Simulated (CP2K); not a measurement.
# MNDOD run of C2H2F2Si (SMILES FC1=C(F)[SiH2]1)

What is the vertical ionisation energy of C2H2F2Si at MNDOD? 

The calculation is run with CP2K 2026.2.

3 further runs of the same task are left out: 3 set aside as unsound or not needed.

### Step 1. Starting point

The species is C2H2F2Si (7 atoms), meant as a singlet with charge 0. As SMILES, `FC1=C(F)[SiH2]1`. The shape is that of a GFN2-xTB optimisation.

Bond lengths: F1–C2 1.341 Å, C2–C3 1.333 Å, C3–F4 1.341 Å, C2–Si5 1.878 Å, C3–Si5 1.878 Å, Si5–H6 1.454 Å, Si5–H7 1.454 Å. Some angles: F1–C2–C3 136.7°, F1–C2–Si5 154.1°, C3–C2–Si5 69.2°, C2–C3–F4 136.6°, C2–C3–Si5 69.2°, F4–C3–Si5 154.2°, C2–Si5–C3 41.6°, C2–Si5–H6 120.6°, C2–Si5–H7 120.6°, C3–Si5–H6 120.4°.

### Step 2. Energy and gradient at MNDOD

Input file molecule.xyz:

```xyz
7

F      0.298050    -1.567470     1.680580
C      0.107820    -0.685920     0.688230
C     -0.497070    -0.678110    -0.499420
F     -1.185740    -1.551870    -1.247530
Si     0.282960     0.991340    -0.137540
H     -0.540610     2.112810     0.284200
H      1.534590     1.379220    -0.768530
```

Input file cp2k_ase.py:

```python
import numpy as np
from ase.io import read
from ase.calculators.cp2k import CP2K

atoms = read("molecule.xyz")
atoms.set_cell([18.7, 19.7, 18.9])
atoms.center()
cp2k_input = """
&FORCE_EVAL
    METHOD QUICKSTEP
    &DFT
        CHARGE 0
        MULTIPLICITY 1
        &QS
            METHOD MNDOD
            EPS_DEFAULT 1.0E-10
            &SE
                &COULOMB
                    CUTOFF [angstrom] 50
                    RC_RANGE [angstrom] 0
                &END COULOMB
                &EXCHANGE
                    CUTOFF [angstrom] 50
                    RC_RANGE [angstrom] 0
                &END EXCHANGE
            &END SE
        &END QS
        &POISSON
            PERIODIC NONE
            POISSON_SOLVER ANALYTIC
        &END POISSON
        &SCF
            SCF_GUESS ATOMIC
            EPS_SCF 1.0E-07
            MAX_SCF 100
            ADDED_MOS 4
            &DIAGONALIZATION
                ALGORITHM STANDARD
            &END DIAGONALIZATION
            &MIXING
                METHOD DIRECT_P_MIXING
                ALPHA 0.4
            &END MIXING
        &END SCF
        &PRINT
            &MOMENTS
                PERIODIC F
                REFERENCE COM
                MAX_MOMENT 1
            &END MOMENTS
            &MO ON
                ENERGIES T
                OCCUPATION_NUMBERS T
                NDIGITS 6
                &EACH
                    QS_SCF 0
                &END EACH
                ADD_LAST NUMERIC
            &END MO
            &HIRSHFELD OFF
            &END HIRSHFELD
        &END PRINT
    &END DFT
    &SUBSYS
    &END SUBSYS
&END FORCE_EVAL
"""
calc = CP2K(command="cp2k.psmp -s", label="qs", inp=cp2k_input, basis_set=None, basis_set_file=None, potential_file=None, pseudo_potential=None, xc=None, cutoff=None, max_scf=None, charge=None, uks=False,
            force_eval_method=None, print_level="LOW", poisson_solver=None, stress_tensor=False)
atoms.calc = calc
e = atoms.get_potential_energy()
f = atoms.get_forces()
print(f"energy = {e:.6f} eV")
print("forces (eV/angstrom):")
for s, v in zip(atoms.get_chemical_symbols(), f):
    print(f"{s:2s} {v[0]:10.5f} {v[1]:10.5f} {v[2]:10.5f}")
```

On the command line:

```bash
OMP_NUM_THREADS=1 python cp2k_ase.py
```

What it wrote:

```text
energy = -1326.664489 eV
forces (eV/angstrom):
F    -0.27099    1.57416   -1.65164
C     1.83410   -1.28136    4.53017
C    -2.53446   -1.25045   -4.16347
F     1.15007    1.55973    1.19993
Si    0.04520    0.17427   -0.02603
H     0.76984   -0.69403   -0.38946
H    -0.99376   -0.08232    0.50051
```

qs.out:

```text
CP2K| version string:                                       CP2K version 2026.2
 CP2K| Input file name                                                    qs.inp

[... 19 lines left out ...]
 *** WARNING in qs_kind_types.F:2264 :: Information provided in the input ***
[... 5 lines left out ...]
 *** WARNING in qs_kind_types.F:2264 :: Information provided in the input ***
[... 75 lines left out ...]
  *** SCF run converged in    17 steps ***
[... 9 lines left out ...]
  Heat of formation [kcal/mol]:                               -22.90165159392027
[... 14 lines left out ...]
 SE_DIPOLE| Moment [a.u.]          -0.42943560      -1.50018020       0.20903289
[... 1 line left out ...]
 SE_DIPOLE| Derivative [a.u.]       0.00000000       0.00000000       0.00000000
[... 27 lines left out ...]
 -------------------------------------------------------------------------------
```

Wall time 1.7 s (1 thread of Intel Xeon Platinum 8488C (Sapphire Rapids), shared host); peak memory 0.18 GiB.

### Step 3. The doublet cation

molecule.xyz is that of step 2.

Input file cp2k_ase.py:

```python
import numpy as np
from ase.io import read
from ase.calculators.cp2k import CP2K

atoms = read("molecule.xyz")
atoms.set_cell([18.7, 19.7, 18.9])
atoms.center()
inp = """
&FORCE_EVAL
   METHOD QS
   &DFT
      CHARGE 1
      MULTIPLICITY 2
      UKS T
      &QS
         METHOD MNDOD
         EPS_DEFAULT 1.0E-10
         &SE
            &COULOMB
               CUTOFF [angstrom] 50
               RC_RANGE [angstrom] 0
            &END COULOMB
            &EXCHANGE
               CUTOFF [angstrom] 50
               RC_RANGE [angstrom] 0
            &END EXCHANGE
         &END SE
      &END QS
      &POISSON
         PERIODIC NONE
         POISSON_SOLVER ANALYTIC
      &END POISSON
      &SCF
         SCF_GUESS ATOMIC
         EPS_SCF 1.0E-07
         MAX_SCF 100
         ADDED_MOS 2
         &DIAGONALIZATION
            ALGORITHM STANDARD
         &END DIAGONALIZATION
         &MIXING
            METHOD DIRECT_P_MIXING
            ALPHA 0.4
         &END MIXING
      &END SCF
      &PRINT
         &MOMENTS
            PERIODIC F
            REFERENCE COM
            MAX_MOMENT 1
         &END MOMENTS
         &MO ON
            ENERGIES T
            OCCUPATION_NUMBERS T
            NDIGITS 6
            &EACH
               QS_SCF 0
            &END EACH
            ADD_LAST NUMERIC
         &END MO
         &HIRSHFELD OFF
         &END HIRSHFELD
      &END PRINT
   &END DFT
   &SUBSYS
   &END SUBSYS
&END FORCE_EVAL
"""
calculator = CP2K(command="cp2k.psmp -s", label="job", inp=inp, basis_set=None, basis_set_file=None, potential_file=None, pseudo_potential=None, xc=None, cutoff=None, max_scf=None, charge=None, uks=False,
            force_eval_method=None, print_level="LOW", poisson_solver=None, stress_tensor=False)
atoms.calc = calculator
print("E / eV:", round(atoms.get_potential_energy(), 6))
forces = atoms.get_forces()
print(np.array2string(forces, precision=5, suppress_small=True))
print("largest force / (eV/A): %.4f" % np.linalg.norm(forces, axis=1).max())
```

On the command line:

```bash
OMP_NUM_THREADS=1 python cp2k_ase.py
```

What it wrote:

```text
E / eV: -1316.709415
[[-0.68144  3.09614 -3.51688]
 [ 3.96406 -4.33946 10.82002]
 [-6.38775 -4.23566 -9.61461]
 [ 2.42127  3.06567  2.64501]
 [ 1.18809  4.17562 -0.58119]
 [ 0.58181 -1.17098 -0.29505]
 [-1.08603 -0.59132  0.5427 ]]
largest force / (eV/A): 12.3133
```

job.out:

```text
CP2K| version string:                                       CP2K version 2026.2
 CP2K| Input file name                                                   job.inp

[... 19 lines left out ...]
 *** WARNING in qs_kind_types.F:2264 :: Information provided in the input ***
[... 5 lines left out ...]
 *** WARNING in qs_kind_types.F:2264 :: Information provided in the input ***
[... 91 lines left out ...]
  *** SCF run converged in    25 steps ***
[... 9 lines left out ...]
  Heat of formation [kcal/mol]:                               206.66784156263168
[... 26 lines left out ...]
 SE_DIPOLE| Moment [a.u.]          -0.43977162      -1.53800571       0.21446054
[... 1 line left out ...]
 SE_DIPOLE| Derivative [a.u.]       0.00000000       0.00000000       0.00000000
[... 27 lines left out ...]
 -------------------------------------------------------------------------------
```

Wall time 1.6 s (1 thread of Intel Xeon Platinum 8488C (Sapphire Rapids), shared host); peak memory 0.19 GiB.

### Step 4. Results

At MNDOD:

```
                                          quantity           value
                    singlet C2H2F2Si: total energy    -48.75403 Eh
                   singlet C2H2F2Si: dipole moment          4.00 D
                     singlet C2H2F2Si: HOMO energy       -10.37 eV
                     singlet C2H2F2Si: LUMO energy         0.19 eV
                   singlet C2H2F2Si: HOMO–LUMO gap        10.56 eV
               singlet C2H2F2Si: heat of formation  -22.9 kcal/mol
                      doublet cation: total energy    -48.38818 Eh
doublet cation: HOMO energy (highest over α and β)       -17.68 eV
 doublet cation: LUMO energy (lowest over α and β)        -9.55 eV
                 doublet cation: heat of formation  206.7 kcal/mol
vertical ionisation energy (to the doublet cation)        9.955 eV
```

In words: The vertical ionisation energy comes to 9.96 eV (230 kcal/mol).
